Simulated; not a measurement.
# Li2Se: the cost of one run

All numbers below are computed with an electronic-structure code (DFT PBE, scalar-relativistic, plane waves, PAW).

3 further runs of the same task are left out: 3 set aside as unsound or not needed.

## Step 1: Starting point

The cell holds 21 atoms (Li14Se7): a = 7.875 Å, b = 7.316 Å, c = 7.383 Å, α = 89.62°, β = 86.12°, γ = 89.70°.

It is the last frame of an earlier stage of the same melt, run at 2200 K.

Its coordinates follow in the input file.

## Step 2: The last frame at 2200 K on a finer mesh

The electrons keep the Fermi-Dirac width of that temperature.

input.yaml reads:

```yaml
crystal:
  lattice:
    - [7.871206, 0.019147, 0.257738]
    - [0.019147, 7.315847, 0.024247]
    - [0.257738, 0.024247, 7.378931]
  atoms:
    - { symbol: Li, position: [0.5392996884, 0.2235021203, 0.8870894368] }
    - { symbol: Li, position: [0.748784152, 0.4466699628, 0.8012080896] }
    - { symbol: Li, position: [0.2572250171, 0.0697139108, 0.587653547] }
    - { symbol: Li, position: [0.7168806021, 0.3010636988, 0.219206798] }
    - { symbol: Li, position: [0.9244692687, 0.9797109738, 0.4496234262] }
    - { symbol: Li, position: [0.2126528778, 0.4717082337, 0.4330516085] }
    - { symbol: Li, position: [0.6420901463, 0.9858781402, 0.2151262098] }
    - { symbol: Li, position: [0.7774977082, 0.9670099048, 0.8129224311] }
    - { symbol: Li, position: [0.5584505037, 0.1655391794, 0.4222601963] }
    - { symbol: Li, position: [0.2484430803, 0.8226951347, 0.3091454856] }
    - { symbol: Li, position: [0.1298682635, 0.0684821697, 0.9795241301] }
    - { symbol: Li, position: [0.5190822441, 0.6210905015, 0.2831752068] }
    - { symbol: Li, position: [0.3194193227, 0.6837863192, 0.6745154764] }
    - { symbol: Li, position: [0.0522971053, 0.4040798967, 0.9637560396] }
    - { symbol: Se, position: [0.8160544782, 0.1590713812, 0.9947765456] }
    - { symbol: Se, position: [0.7974619481, 0.3378046596, 0.4859765157] }
    - { symbol: Se, position: [0.5293471793, 0.8644863057, 0.5107947736] }
    - { symbol: Se, position: [0.2905390688, 0.37067352, 0.7626555195] }
    - { symbol: Se, position: [0.0517005393, 0.843117081, 0.7154716739] }
    - { symbol: Se, position: [0.2837657594, 0.1713248311, 0.1991955158] }
    - { symbol: Se, position: [0.4767974088, 0.7249218111, 0.9971813015] }
basis:
  ecutwfc: 420
kpoints:
  mp_grid: { grid: [3, 3, 3] }
hamiltonian:
  xc: pbe
scf:
  occupations: { method: fermi_dirac, width: 0.1896 }
output:
  forces: true
  stress: true
  eigenvalues: true
  populations: true
  write_density: true
  write_potential: true
  elf: true
  volumetric_format: npy
```

The run is started by

```
$ dft run input.yaml --threads 2 --pin off --max-ram 5120MiB --backend cpu --events-out ev --progress --plain --runs-dir out
```

What time and memory should one allow on 2 threads of Arm Neoverse V2, shared host?

About 53 s, with a peak of 1 GiB.
